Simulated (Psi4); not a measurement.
# C3F6 (hexafluoropropylene): HF/def2-TZVP (density fitting)

What is the vertical ionisation energy of C3F6 (hexafluoropropylene) at HF/def2-TZVP (density fitting)? 

The calculation is run with Psi4 1.11.

## (1) Starting point

C3F6 has 9 atoms, charge 0, and is taken as a singlet. As SMILES, `FC(F)=C(F)C(F)(F)F`. The coordinates come from a PBE0-D4/def2-TZVP relaxation.

Bond lengths: F1–C2 1.301 Å, C2–F3 1.303 Å, C2–C4 1.326 Å, C4–F5 1.331 Å, C4–C6 1.496 Å, C6–F7 1.336 Å, C6–F8 1.336 Å, C6–F9 1.328 Å. Some angles: F1–C2–F3 112.0°, F1–C2–C4 125.6°, F3–C2–C4 122.4°, C2–C4–F5 119.2°, C2–C4–C6 127.4°, F5–C4–C6 113.4°, C4–C6–F7 110.5°, C4–C6–F8 110.5°, C4–C6–F9 111.9°, F7–C6–F8 107.1°.

## (2) Energy and gradient at HF/def2-TZVP (density fitting)

Input file job.py:

```python
import psi4

psi4.set_memory('2200 MB')
psi4.set_num_threads(1)
psi4.set_output_file('run.log', False)

mol = psi4.geometry("""
0 1
F      2.023520    -0.271130     0.593250
C      1.311770    -0.079850    -0.478440
F      2.048190    -0.035240    -1.552840
C     -0.006940     0.057990    -0.514960
F     -0.607110     0.248910    -1.687470
C     -0.955770     0.025720     0.641250
F     -1.850240    -0.954150     0.485310
F     -1.637730     1.171760     0.718770
F     -0.325700    -0.164010     1.795120
units angstrom
symmetry c1
no_reorient
no_com
""")

psi4.set_options({
    'puream': True,
    'e_convergence': 1e-09,
    'd_convergence': 1e-08,
    'scf_type': 'df',
})

e_tot, wfn = psi4.gradient('scf/def2-TZVP', molecule=mol, return_wfn=True)
psi4.oeprop(wfn, 'MAYER_INDICES', 'WIBERG_LOWDIN_INDICES', 'MULLIKEN_CHARGES')
print('gradient / Eh bohr^-1')
print(e_tot.np.round(6))
print(f'energy = {wfn.energy():.10f} Eh')
for k, v in sorted(psi4.core.scalar_variables().items()):
    print(f'{k:45s} {v:18.10f}')
```

Run with:

```sh
python job.py
```

run.log:

```text
[...]
  Running in c1 symmetry.
[...]
  Nuclear repulsion =  512.614789638362709
[...]
  Multiplicity = 1
[...]
  Nalpha       = 36
  Nbeta        = 36
[...]
    Number of basis functions: 279
[...]
   @DF-RHF iter   1:  -710.34530536069008   -5.42715e-01   2.30387e-03 ADIIS/DIIS
[...]
   @DF-RHF iter  12:  -710.49940783548209   -3.75167e-11   5.18231e-09 DIIS
[...]
    Orbital Energies [Eh]
    ---------------------
    Doubly Occupied:
       1A    -26.387193     2A    -26.384518     3A    -26.363642
       4A    -26.355759     5A    -26.355737     6A    -26.354512
       7A    -11.541378     8A    -11.474188     9A    -11.375223
      10A     -1.758278    11A     -1.750347    12A     -1.687138
      13A     -1.674644    14A     -1.660768    15A     -1.654236
      16A     -1.139268    17A     -1.016670    18A     -0.929363
      19A     -0.882473    20A     -0.860328    21A     -0.850195
      22A     -0.838452    23A     -0.810332    24A     -0.804475
      25A     -0.747998    26A     -0.732545    27A     -0.729911
      28A     -0.729236    29A     -0.720889    30A     -0.711817
      31A     -0.705988    32A     -0.683242    33A     -0.682079
      34A     -0.669365    35A     -0.608158    36A     -0.427629
[...]
  @DF-RHF Final Energy:  -710.49940783548209
   => Energetics <=
    Nuclear Repulsion Energy =            512.6147896383627085
    One-Electron Energy =               -2008.1124540666287430
    Two-Electron Energy =                 784.9982565927839460
    Total Energy =                       -710.4994078354820886
[...]
 Multipole Moments:
 ------------------------------------------------------------------------------------
     Multipole            Electronic (a.u.)      Nuclear  (a.u.)        Total (a.u.)
 ------------------------------------------------------------------------------------
 L = 1.  Multiply by 2.5417464519 to convert [e a0] to [Debye]
 Dipole X            :          2.4342360           -1.9790535            0.4551825
 Dipole Y            :         -0.0188031           -0.0218830           -0.0406861
 Dipole Z            :         -2.0444437            1.9962311           -0.0482126
 Magnitude           :                                                    0.4595334
[...]
  -Total Gradient:
     Atom            X                  Y                   Z
    ------   -----------------  -----------------  -----------------
       1        0.010954104468    -0.003342668264     0.020044748377
       2        0.004784303273    -0.000686886914     0.001809749073
       3        0.011354305363     0.001100710549    -0.020275883561
       4       -0.020141824678     0.000817159850     0.011082206321
       5       -0.006850940940     0.002295645397    -0.014407669427
       6        0.016299959891     0.000129549604    -0.016081620076
       7       -0.016977171819    -0.019029731136    -0.004199186965
       8       -0.012840336477     0.022433793342     0.000350907966
       9        0.013417600922    -0.003717572427     0.021676748289
[...]
  Mulliken Charges: (a.u.)
   Center  Symbol    Alpha    Beta     Spin     Total
       1     F     4.59870  4.59870  0.00000 -0.19739
       2     C     2.74691  2.74691  0.00000  0.50618
       3     F     4.60108  4.60108  0.00000 -0.20216
       4     C     2.94625  2.94625  0.00000  0.10751
       5     F     4.61868  4.61868  0.00000 -0.23736
       6     C     2.64927  2.64927  0.00000  0.70146
       7     F     4.61349  4.61349  0.00000 -0.22697
       8     F     4.61347  4.61347  0.00000 -0.22695
       9     F     4.61216  4.61216  0.00000 -0.22432
   Total alpha = 36.00000, Total beta = 36.00000, Total charge =  0.00000
[...]
```

The script printed:

```text
gradient / Eh bohr^-1
[[ 0.010954 -0.003343  0.020045]
 [ 0.004784 -0.000687  0.00181 ]
 [ 0.011354  0.001101 -0.020276]
 [-0.020142  0.000817  0.011082]
 [-0.006851  0.002296 -0.014408]
 [ 0.0163    0.00013  -0.016082]
 [-0.016977 -0.01903  -0.004199]
 [-0.01284   0.022434  0.000351]
 [ 0.013418 -0.003718  0.021677]]
energy = -710.4994078355 Eh
CURRENT ENERGY                                   -710.4994078355
CURRENT REFERENCE ENERGY                         -710.4994078355
DD SOLVATION ENERGY                                 0.0000000000
HF KINETIC ENERGY                                 709.9854115788
HF POTENTIAL ENERGY                             -1420.4848194143
HF TOTAL ENERGY                                  -710.4994078355
HF VIRIAL RATIO                                     2.0007239533
NUCLEAR REPULSION ENERGY                          512.6147896384
ONE-ELECTRON ENERGY                             -2008.1124540666
PCM POLARIZATION ENERGY                             0.0000000000
PE ENERGY                                           0.0000000000
SCF ITERATION ENERGY                             -710.4994078355
SCF ITERATIONS                                     12.0000000000
SCF TOTAL ENERGY                                 -710.4994078355
TWO-ELECTRON ENERGY                               784.9982565928
```

Run time: 12 s. Hardware: 1 thread of Intel Xeon Platinum 8488C (Sapphire Rapids), shared host; peak memory 0.69 GiB.

## (3) The doublet cation: a single-point energy at UHF/def2-TZVP (density fitting)

Input file calc.dat:

```
memory 2200 MB

molecule molecule1 {
  1 2
  F      2.023520    -0.271130     0.593250
  C      1.311770    -0.079850    -0.478440
  F      2.048190    -0.035240    -1.552840
  C     -0.006940     0.057990    -0.514960
  F     -0.607110     0.248910    -1.687470
  C     -0.955770     0.025720     0.641250
  F     -1.850240    -0.954150     0.485310
  F     -1.637730     1.171760     0.718770
  F     -0.325700    -0.164010     1.795120
  symmetry c1
  no_reorient
  no_com
}

set {
  reference     uhf
  puream        true
  e_convergence 1e-09
  d_convergence 1e-08
  scf_type      df
  maxiter       100
}

E, wfn = energy('scf/def2-TZVP', return_wfn=True)
oeprop(wfn, 'MAYER_INDICES', 'WIBERG_LOWDIN_INDICES', 'QUADRUPOLE')
print_variables()
```

Run with:

```sh
psi4 -n 1 calc.dat calc.out
```

calc.out:

```text
[...]
  Running in c1 symmetry.
[...]
  Nuclear repulsion =  512.614789638362709
[...]
  Multiplicity = 2
[...]
  Nalpha       = 36
  Nbeta        = 35
[...]
    Number of basis functions: 279
[...]
   @DF-UHF iter   1:  -709.89494434372625   -9.23543e-02   2.65376e-03 DIIS/ADIIS
[...]
   @DF-UHF iter  16:  -710.12334747969658   -3.22871e-11   7.24393e-09 DIIS
[...]
   @S^2 Observed:                7.565682748E-01
[...]
    Orbital Energies [Eh]
    ---------------------
    Alpha Occupied:
       1A    -26.671714     2A    -26.667277     3A    -26.646444
       4A    -26.564535     5A    -26.556143     6A    -26.556114
       7A    -11.822341     8A    -11.765526     9A    -11.726748
      10A     -2.030018    11A     -1.968280    12A     -1.960162
      13A     -1.948018    14A     -1.859925    15A     -1.851173
      16A     -1.479478    17A     -1.272833    18A     -1.188422
      19A     -1.128579    20A     -1.122390    21A     -1.105775
      22A     -1.064300    23A     -1.049929    24A     -1.043567
      25A     -1.024111    26A     -1.000031    27A     -0.999759
      28A     -0.976668    29A     -0.970007    30A     -0.925050
      31A     -0.922815    32A     -0.880741    33A     -0.878813
      34A     -0.863386    35A     -0.852258    36A     -0.776110
[...]
  @DF-UHF Final Energy:  -710.12334747969658
   => Energetics <=
    Nuclear Repulsion Energy =            512.6147896383627085
    One-Electron Energy =               -1990.3646064768770430
    Two-Electron Energy =                 767.6264693588177579
    Total Energy =                       -710.1233474796965766
  UHF NO Occupations:
  HONO-2 :   34  A 1.9993595
  HONO-1 :   35  A 1.9985975
  HONO-0 :   36  A 1.0000000
  LUNO+0 :   37  A 0.0014025
  LUNO+1 :   38  A 0.0006405
[...]
 Multipole Moments:
 ------------------------------------------------------------------------------------
     Multipole            Electronic (a.u.)      Nuclear  (a.u.)        Total (a.u.)
 ------------------------------------------------------------------------------------
 L = 1.  Multiply by 2.5417464519 to convert [e a0] to [Debye]
 Dipole X            :          3.3362363           -1.9790535            1.3571828
 Dipole Y            :         -0.0247628           -0.0218830           -0.0466458
 Dipole Z            :         -2.8137425            1.9962311           -0.8175114
 Magnitude           :                                                    1.5850697
 L = 2.  Multiply by 1.3450342976 to convert [e a0^2] to [Debye ang]
 Quadrupole XX       :       -561.8709091          534.3564465          -27.5144627
 Quadrupole XY       :         30.6410176          -30.8096268           -0.1686092
[...]
```

Run time: 12 s. Hardware: 1 thread of Intel Xeon Platinum 8488C (Sapphire Rapids), shared host; peak memory 0.7 GiB.

## (4) Results

Level: HF/def2-TZVP (density fitting).

```
                                          quantity          value
                        singlet C3F6: total energy  -710.49941 Eh
                       singlet C3F6: dipole moment         1.17 D
                         singlet C3F6: HOMO energy      -11.64 eV
                         singlet C3F6: LUMO energy        3.80 eV
                       singlet C3F6: HOMO–LUMO gap       15.44 eV
            singlet C3F6: largest force on an atom     1.329 eV/Å
                      doublet cation: total energy  -710.12335 Eh
doublet cation: HOMO energy (highest over α and β)      -21.12 eV
 doublet cation: LUMO energy (lowest over α and β)       -8.89 eV
                              doublet cation: ⟨S²⟩          0.757
vertical ionisation energy (to the doublet cation)      10.233 eV
```

**Reading.** Removing an electron at fixed nuclei costs 10.23 eV (987 kJ/mol). The largest force (singlet C3F6) is 1.33 eV/Å: the shape isn't a stationary point for this species at this level. −ε(HOMO) before ionisation, 11.64 eV, is 1.40 eV above this ionisation energy.
